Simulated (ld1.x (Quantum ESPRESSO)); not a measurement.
**Beryllium: generating and testing an ultrasoft potential**

Task: generate the file, and judge it by its errors in other configurations, its logarithmic derivatives, its ghosts and its cutoff.

Program: ld1.x (Quantum ESPRESSO) 7.5. Reference atom: PBE, scalar-relativistic, spherical and spin-unpolarised. All values are calculated.

## (1) The atom and the settings

The settings as typed:

```json
{
 "element": "beryllium (Be, Z = 4)",
 "type": "ultrasoft",
 "frozen core": "[He]",
 "valence charge": "2",
 "reference configuration": "2s2 2p0",
 "partial waves": "2s (bound): rcut 1.90, rcutus 2.05 bohr; 2s channel at -0.05 Ry: rcut 1.90, rcutus 2.05 bohr; 2p (bound, empty): rcut 4.20, rcutus 4.50 bohr; 2p channel at 0.55 Ry: rcut 4.20, rcutus 4.50 bohr",
 "local potential": "all-electron potential smoothed inside 3.55 bohr (lloc = -2)",
 "core correction": "Bessel-smoothed model core inside 2.15 bohr",
 "augmentation charge": "PSQ, inside the norm-conserving radii"
}
```

The outer shells as boxes (Hund's rule for the drawing; the calculation is spin-unpolarised):

```
[He] core
2s [↑↓]
2p [  ][  ][  ]
```

An earlier all-electron run gives the scale for the radii.

All-electron outer shells of the reference configuration (PBE, scalar-relativistic, ld1.x):

```json
{"shell": "1s", "level (eV)": "-106.21", "outermost node (bohr)": "–", "outermost maximum (bohr)": "0.27"}
{"shell": "2s", "level (eV)": "-5.61", "outermost node (bohr)": "0.59", "outermost maximum (bohr)": "2.04"}
{"shell": "2p", "level (eV)": "-2.02", "outermost node (bohr)": "–", "outermost maximum (bohr)": "2.28"}
```

## (2) Generation

Contents of Be.in:

```
 &input
   title='Be', zed=4., rel=1, dft='PBE', iswitch=3,
   config='[He] 2s2 2p0',
   nld=2, rlderiv=4.90, eminld=-2.0, emaxld=5.0, deld=0.02
 /
 &inputp
   pseudotype=3, tm=.true., lloc=-2, rcloc=3.55,
   nlcc=.true., new_core_ps=.true., rcore=2.15,
   which_augfun='PSQ', rmatch_augfun_nc=.true.,
   file_pseudopw='Be.UPF', file_wfcaegen='ae.wfc', file_wfcncgen='nc.wfc', file_beta='beta', file_chi='chi', file_wfcusgen='us.wfc'
 /
4
2S  1  0   2.00   0.00  1.90  2.05  0.0
2S  1  0   0.00  -0.05  1.90  2.05  0.0
2P  2  1   0.00   0.00  4.20  4.50  0.0
2P  2  1   0.00   0.55  4.20  4.50  0.0
 &test
   configts(1)='2s2 2p0'
 /
```

Run with:

```
ld1.x < Be.in > Be.out
```

What the program wrote to Be.out (without the banner and most projector matrices):

```text
     Program LD1 v.7.5
     --------------------------- All-electron run ----------------------------

     Be
     scalar relativistic calculation

     atomic number is  4.00
     dft =PBE   lsd =0 sic =0 latt =0  beta=0.20 tr2=1.0E-14
     Exchange-correlation= PBE
                           (   1   4   3   4   0   0   0)
     mesh =1041 r(mesh) = 100.85720 a.u. xmin = -7.00 dx = 0.01250
     1 Ry =  13.60569312 eV, c = 137.03599908

     n l     nl                  e(Ry)          e(Ha)          e(eV)
     1 0     1S 1( 2.00)        -7.8065        -3.9033      -106.2130
     2 0     2S 1( 2.00)        -0.4123        -0.2062        -5.6098
     2 1     2P 1( 0.00)        -0.1484        -0.0742        -2.0185

     final scf error:  5.8E-15 reached in  21 iterations

     Etot =     -29.265949 Ry,     -14.632974 Ha,    -398.183518 eV

     Ekin =      29.133169 Ry,      14.566584 Ha,     396.376955 eV
     Encl =     -67.300390 Ry,     -33.650195 Ha,    -915.668457 eV
     Eh   =      14.340977 Ry,       7.170488 Ha,     195.118930 eV
     Exc  =      -5.439704 Ry,      -2.719852 Ha,     -74.010946 eV

     normalization and overlap integrals

     s(1S/1S) =  1.000000  <r> =   0.4208  <r2> =    0.2416  r(max) =   0.2661
     s(2S/2S) =  1.000000  <r> =   2.6034  <r2> =    8.1460  r(max) =   2.0415
     s(2P/2P) =  1.000000  <r> =   3.2186  <r2> =   13.2412  r(max) =   2.2846

     ------------------------ End of All-electron run ------------------------

     --------------------- Generating US pseudopotential ---------------------

      Generating local potential from pseudized AE potential:
      Matching radius rcloc =   3.5500
      Enforcing V''(0)=0 (lloc=-2)

      Local pseudo, rcloc= 3.539 Estimated cut-off energy=     2.49 Ry

      Computing core charge for nlcc:

       r > 2.17 : true rho core
      Core charge pseudized with two Bessel functions
      Integrated core pseudo-charge :   0.02
      Wfc-us  2S rcutus= 2.042  Estimated cut-off energy=    10.66 Ry
      Wfc-us  2S rcutus= 2.042  Estimated cut-off energy=    11.33 Ry
      Wfc-us  2P rcutus= 4.544  Estimated cut-off energy=     3.88 Ry
      Wfc-us  2P rcutus= 4.544  Estimated cut-off energy=     8.25 Ry

     Q pseudized with Bessel functions
     Expected ecutrho=      50.4139 due to l1=  0   l2=  1

     ------------------- End of pseudopotential generation -------------------

     [... the all-electron block is printed once more ...]


     Computing logarithmic derivative in   4.92821
     Computing logarithmic derivative in   4.92821
     Computing the partial wave expansion
     R is outside the sphere for l=    0 j= 0.00
     R is outside the sphere for l=    0 j= 0.00
     R is outside the sphere for l=    1 j= 0.00
     R is outside the sphere for l=    1 j= 0.00

     ---------------------- Testing the pseudopotential ----------------------

     Be
     scalar relativistic calculation

     atomic number is  4.00   valence charge is  2.00
     dft =PBE   lsd =0 sic =0 latt =0  beta=0.20 tr2=1.0E-14
     mesh =1041 r(mesh) = 100.85720 xmin = -7.00 dx = 0.01250

     n l     nl             e AE (Ry)        e PS (Ry)    De AE-PS (Ry)
     1 0     2S   1( 2.00)       -0.41231       -0.41231        0.00000
     2 1     2P   1( 0.00)       -0.14836       -0.14836        0.00000

     eps = 8.8E-16  iter =  1

     Etot =     -29.265949 Ry,     -14.632974 Ha,    -398.183518 eV
     Etotps =    -2.007735 Ry,      -1.003868 Ha,     -27.316628 eV

     Ekin =       0.648435 Ry,       0.324218 Ha,       8.822408 eV
     Encl =      -2.992000 Ry,      -1.496000 Ha,     -40.708239 eV
     Ehrt =       1.394457 Ry,       0.697229 Ha,      18.972557 eV
     Ecxc =      -0.773664 Ry,      -0.386832 Ha,     -10.526228 eV
     (Ecc =      -0.004236 Ry,      -0.002118 Ha,      -0.057638 eV)
     Epseu=      -0.284963 Ry,      -0.142482 Ha,      -3.877125 eV

     ---------------------- End of pseudopotential test ----------------------
```

Wall time 0.57 s (1 thread of Neoverse-V2, shared host). (Generation and the later configuration tests together.)

All-electron and pseudo partial waves u(r) = r·R(r), from the program's wave files:

```
r (bohr)   2p AE   2p PS
   0.225  0.0508  0.0075
   0.450  0.1429  0.0297
   0.675  0.2361  0.0648
   0.900  0.3178  0.1104
   1.125  0.3849  0.1635
   1.350  0.4400  0.2204
   1.575  0.4816  0.2776
   1.800  0.5099  0.3314
   2.025  0.5262  0.3789
   2.250  0.5323  0.4178
   2.475  0.5299  0.4464
   2.700  0.5208  0.4643
   2.925  0.5066  0.4715
   3.150  0.4887  0.4692
   3.375  0.4681  0.4589
   3.600  0.4460  0.4425
   3.825  0.4230  0.4222
   4.050  0.3998  0.3998
   4.275  0.3767  0.3768
   4.500  0.3541  0.3541
   4.725  0.3321  0.3321
   4.950  0.3108  0.3108
   5.175  0.2904  0.2904
   5.400  0.2708  0.2708
   5.625  0.2522  0.2522
   5.850  0.2344  0.2344
```

## (3) Transferability test

Contents of Be.test.in:

```
 &input
   title='Be', zed=4., rel=1, dft='PBE', iswitch=2,
   config='[He] 2s2 2p0'
 /
 &test
   file_pseudo='Be.UPF', nconf=6,
   configts(1)='2s2 2p0',
   configts(2)='2s1 2p0',
   configts(3)='2s1.5 2p0',
   configts(4)='2s1 2p1',
   configts(5)='2s0 2p1',
   configts(6)='2s0 2p2'
 /
```

Run with:

```
ld1.x < Be.test.in > Be.test.out
```

Be.test.out, the pseudopotential blocks:

```text
     ---------------------- Testing the pseudopotential ----------------------

     Be
     scalar relativistic calculation

     atomic number is  4.00   valence charge is  2.00
     dft =PBE   lsd =0 sic =0 latt =0  beta=0.20 tr2=1.0E-14
     mesh =1041 r(mesh) = 100.85720 xmin = -7.00 dx = 0.01250

     n l     nl             e AE (Ry)        e PS (Ry)    De AE-PS (Ry)
     1 0     2S   1( 2.00)       -0.41231       -0.41231        0.00000
     2 1     2P   1( 0.00)       -0.14836       -0.14836        0.00000

     eps = 9.7E-16  iter =  1

     Etot =     -29.265949 Ry,     -14.632974 Ha,    -398.183519 eV
     Etotps =    -2.007735 Ry,      -1.003868 Ha,     -27.316628 eV

     Ekin =       0.648435 Ry,       0.324218 Ha,       8.822408 eV
     Encl =      -2.992000 Ry,      -1.496000 Ha,     -40.708239 eV
     Ehrt =       1.394457 Ry,       0.697229 Ha,      18.972557 eV
     Ecxc =      -0.773664 Ry,      -0.386832 Ha,     -10.526228 eV
     (Ecc =      -0.004236 Ry,      -0.002118 Ha,      -0.057638 eV)
     Epseu=      -0.284963 Ry,      -0.142482 Ha,      -3.877125 eV

     ---------------------- End of pseudopotential test ----------------------

     ---------------------- Testing the pseudopotential ----------------------

     Be
     scalar relativistic calculation

     atomic number is  4.00   valence charge is  2.00
     dft =PBE   lsd =0 sic =0 latt =0  beta=0.20 tr2=1.0E-14
     mesh =1041 r(mesh) = 100.85720 xmin = -7.00 dx = 0.01250

     n l     nl             e AE (Ry)        e PS (Ry)    De AE-PS (Ry)
     1 0     2S   1( 1.00)       -1.00697       -1.00562       -0.00135
     2 1     2P   1( 0.00)       -0.71855       -0.70817       -0.01038  !

     eps = 7.5E-15  iter = 10

     Etot =     -28.563987 Ry,     -14.281994 Ha,    -388.632847 eV
     Etotps =    -1.306102 Ry,      -0.653051 Ha,     -17.770429 eV
     dEtot_ae =       0.701961 Ry
     dEtot_ps =       0.701633 Ry,   Delta E=       0.000329 Ry

     Ekin =       0.429933 Ry,       0.214966 Ha,       5.849533 eV
     Encl =      -1.591260 Ry,      -0.795630 Ha,     -21.650200 eV
     Ehrt =       0.392672 Ry,       0.196336 Ha,       5.342575 eV
     Ecxc =      -0.361080 Ry,      -0.180540 Ha,      -4.912744 eV
     (Ecc =      -0.004236 Ry,      -0.002118 Ha,      -0.057638 eV)
     Epseu=      -0.176367 Ry,      -0.088183 Ha,      -2.399594 eV

     ---------------------- End of pseudopotential test ----------------------

     ---------------------- Testing the pseudopotential ----------------------

     Be
     scalar relativistic calculation

     atomic number is  4.00   valence charge is  2.00
     dft =PBE   lsd =0 sic =0 latt =0  beta=0.20 tr2=1.0E-14
     mesh =1041 r(mesh) = 100.85720 xmin = -7.00 dx = 0.01250

     n l     nl             e AE (Ry)        e PS (Ry)    De AE-PS (Ry)
     1 0     2S   1( 1.50)       -0.69809       -0.69791       -0.00018
     2 1     2P   1( 0.00)       -0.41669       -0.41482       -0.00187

     eps = 4.5E-15  iter =  9

     Etot =     -28.989532 Ry,     -14.494766 Ha,    -394.422676 eV
     Etotps =    -1.731344 Ry,      -0.865672 Ha,     -23.556133 eV
     dEtot_ae =       0.276417 Ry
     dEtot_ps =       0.276391 Ry,   Delta E=       0.000026 Ry

     Ekin =       0.565337 Ry,       0.282669 Ha,       7.691803 eV
     Encl =      -2.322597 Ry,      -1.161298 Ha,     -31.600536 eV
     Ehrt =       0.836938 Ry,       0.418469 Ha,      11.387117 eV
     Ecxc =      -0.571446 Ry,      -0.285723 Ha,      -7.774916 eV
     (Ecc =      -0.004236 Ry,      -0.002118 Ha,      -0.057638 eV)
     Epseu=      -0.239576 Ry,      -0.119788 Ha,      -3.259601 eV

     ---------------------- End of pseudopotential test ----------------------

     ---------------------- Testing the pseudopotential ----------------------

     Be
     scalar relativistic calculation

     atomic number is  4.00   valence charge is  2.00
     dft =PBE   lsd =0 sic =0 latt =0  beta=0.20 tr2=1.0E-14
     mesh =1041 r(mesh) = 100.85720 xmin = -7.00 dx = 0.01250

     n l     nl             e AE (Ry)        e PS (Ry)    De AE-PS (Ry)
     1 0     2S   1( 1.00)       -0.45311       -0.45474        0.00163
     2 1     2P   1( 1.00)       -0.18631       -0.18770        0.00138

     eps = 8.6E-16  iter =  7

     Etot =     -29.000445 Ry,     -14.500222 Ha,    -394.571149 eV
     Etotps =    -1.742179 Ry,      -0.871089 Ha,     -23.703551 eV
     dEtot_ae =       0.265504 Ry
     dEtot_ps =       0.265556 Ry,   Delta E=      -0.000052 Ry

     Ekin =       0.671044 Ry,       0.335522 Ha,       9.130022 eV
     Encl =      -2.874612 Ry,      -1.437306 Ha,     -39.111089 eV
     Ehrt =       1.295535 Ry,       0.647767 Ha,      17.626650 eV
     Ecxc =      -0.718869 Ry,      -0.359435 Ha,      -9.780714 eV
     (Ecc =      -0.004236 Ry,      -0.002118 Ha,      -0.057638 eV)
     Epseu=      -0.115277 Ry,      -0.057638 Ha,      -1.568419 eV

     ---------------------- End of pseudopotential test ----------------------

     ---------------------- Testing the pseudopotential ----------------------

     Be
     scalar relativistic calculation

     atomic number is  4.00   valence charge is  2.00
     dft =PBE   lsd =0 sic =0 latt =0  beta=0.20 tr2=1.0E-14
     mesh =1041 r(mesh) = 100.85720 xmin = -7.00 dx = 0.01250

     n l     nl             e AE (Ry)        e PS (Ry)    De AE-PS (Ry)
     1 0     2S   1( 0.00)       -1.01051       -1.03091        0.02040  !
     2 1     2P   1( 1.00)       -0.72432       -0.73445        0.01013  !

     eps = 5.3E-17  iter =  9

     Etot =     -28.276661 Ry,     -14.138331 Ha,    -384.723579 eV
     Etotps =    -1.009090 Ry,      -0.504545 Ha,     -13.729370 eV
     dEtot_ae =       0.989287 Ry
     dEtot_ps =       0.998645 Ry,   Delta E=      -0.009358 Ry

     Ekin =       0.607479 Ry,       0.303739 Ha,       8.265167 eV
     Encl =      -1.519308 Ry,      -0.759654 Ha,     -20.671241 eV
     Ehrt =       0.358521 Ry,       0.179261 Ha,       4.877931 eV
     Ecxc =      -0.329452 Ry,      -0.164726 Ha,      -4.482417 eV
     (Ecc =      -0.004236 Ry,      -0.002118 Ha,      -0.057638 eV)
     Epseu=      -0.126330 Ry,      -0.063165 Ha,      -1.718809 eV

     ---------------------- End of pseudopotential test ----------------------

     ---------------------- Testing the pseudopotential ----------------------

     Be
     scalar relativistic calculation

     atomic number is  4.00   valence charge is  2.00
     dft =PBE   lsd =0 sic =0 latt =0  beta=0.20 tr2=1.0E-14
     mesh =1041 r(mesh) = 100.85720 xmin = -7.00 dx = 0.01250

     n l     nl             e AE (Ry)        e PS (Ry)    De AE-PS (Ry)
     1 0     2S   1( 0.00)       -0.48384       -0.48907        0.00524  !
     2 1     2P   1( 2.00)       -0.21601       -0.22031        0.00430

     eps = 2.1E-15  iter = 12

     Etot =     -28.732990 Ry,     -14.366495 Ha,    -390.932239 eV
     Etotps =    -1.474141 Ry,      -0.737070 Ha,     -20.056706 eV
     dEtot_ae =       0.532959 Ry
     dEtot_ps =       0.533594 Ry,   Delta E=      -0.000635 Ry

     Ekin =       0.706519 Ry,       0.353260 Ha,       9.612683 eV
     Encl =      -2.773908 Ry,      -1.386954 Ha,     -37.740945 eV
     Ehrt =       1.217897 Ry,       0.608949 Ha,      16.570336 eV
     Ecxc =      -0.676532 Ry,      -0.338266 Ha,      -9.204682 eV
     (Ecc =      -0.004236 Ry,      -0.002118 Ha,      -0.057638 eV)
     Epseu=       0.051883 Ry,       0.025941 Ha,       0.705902 eV

     ---------------------- End of pseudopotential test ----------------------
```

Energies count from the reference configuration 2s2 2p0; the error is all-electron less pseudo.

```tsv
valence configuration	charge	ΔE all-electron (eV)	error AE − PS (meV)
2s1 2p0	+1	9.551	+4.5
2s1.5 2p0	+0.5	3.761	+0.4
2s1 2p1	0	3.612	-0.7
2s0 2p1	+1	13.460	-127
2s0 2p2	0	7.251	-8.6
```

## (4) Logarithmic derivatives

Taken from the files of the generation run. The phase is arctan(r·u′/u) with u = r·R, unwrapped, with energies in Ry. A pole is an energy at which the radial function vanishes at the test radius. The pseudo phase is shifted by a multiple of π to meet the all-electron one at the reference energy. Levels narrower than the energy grid can be missing from the poles. Left out: s, where the overlap operator is not positive , so their phases aren't trusted. The last column is the largest difference on the grid between −1 and +1 Ry.

```tsv
channel	radius (bohr)	reference (Ry)	poles AE	poles PS	window around the reference with phases within 0.05 rad (Ry)	largest difference near zero (rad)
p	4.93	-0.15	-0.04, 1.26, 3.41	-0.04, 1.28, 4.14	below 1.8	0.002
```

Phases (rad) along the scan:

```
E (Ry)    p AE    p PS
 -2.00   1.424   1.424
 -1.52   1.401   1.401
 -1.04   1.361   1.361
 -0.56   1.259   1.259
 -0.08  -1.460  -1.459
  0.40  -2.312  -2.311
  0.88  -4.523  -4.521
  1.36  -4.743  -4.734
  1.84  -4.928  -4.871
  2.32  -7.083  -5.413
  2.80  -7.738  -7.542
  3.28  -7.836  -7.750
  3.76  -7.899  -7.819
  4.24  -7.992  -7.862
  4.72  -8.615  -7.904
```

## (5) Plane-wave convergence, by spherical Bessel functions

This step uses the generator's waves and projectors in a separate script. Basis: spherical Bessel functions vanishing at 20 bohr, q² up to the cutoff; potential fixed at the reference.

No cutoffs are read. The overlap operator is not positive in s (lowest eigenvalue -0.004), so the test is not defined there. The ghost test is not conclusive.

## (6) Outcome

```
                                                quantity                  value
                                                 cutoffs         not determined
                                            bound ghosts         not determined
                            largest test error (AE − PS)  -127 meV, for 2s0 2p1
largest phase difference near zero energy, channels read              0.002 rad
         lowest eigenvalue of the overlap (Bessel basis)             -0.004 (s)
               density cutoff estimated by the generator                  50 Ry
```

What this shows: The overlap operator is not positive definite in s, so a plane-wave run would break down once the basis is large enough. By total energies transferability is poor: the largest error is 127 meV on 13.5 eV, for 2s0 2p1. No cutoffs are read. Ghosts could not be judged. Near zero energy the phases of the channels with partial waves that could be evaluated agree within 0.002 rad. These are tests on the free atom; a crystal test is still owed.
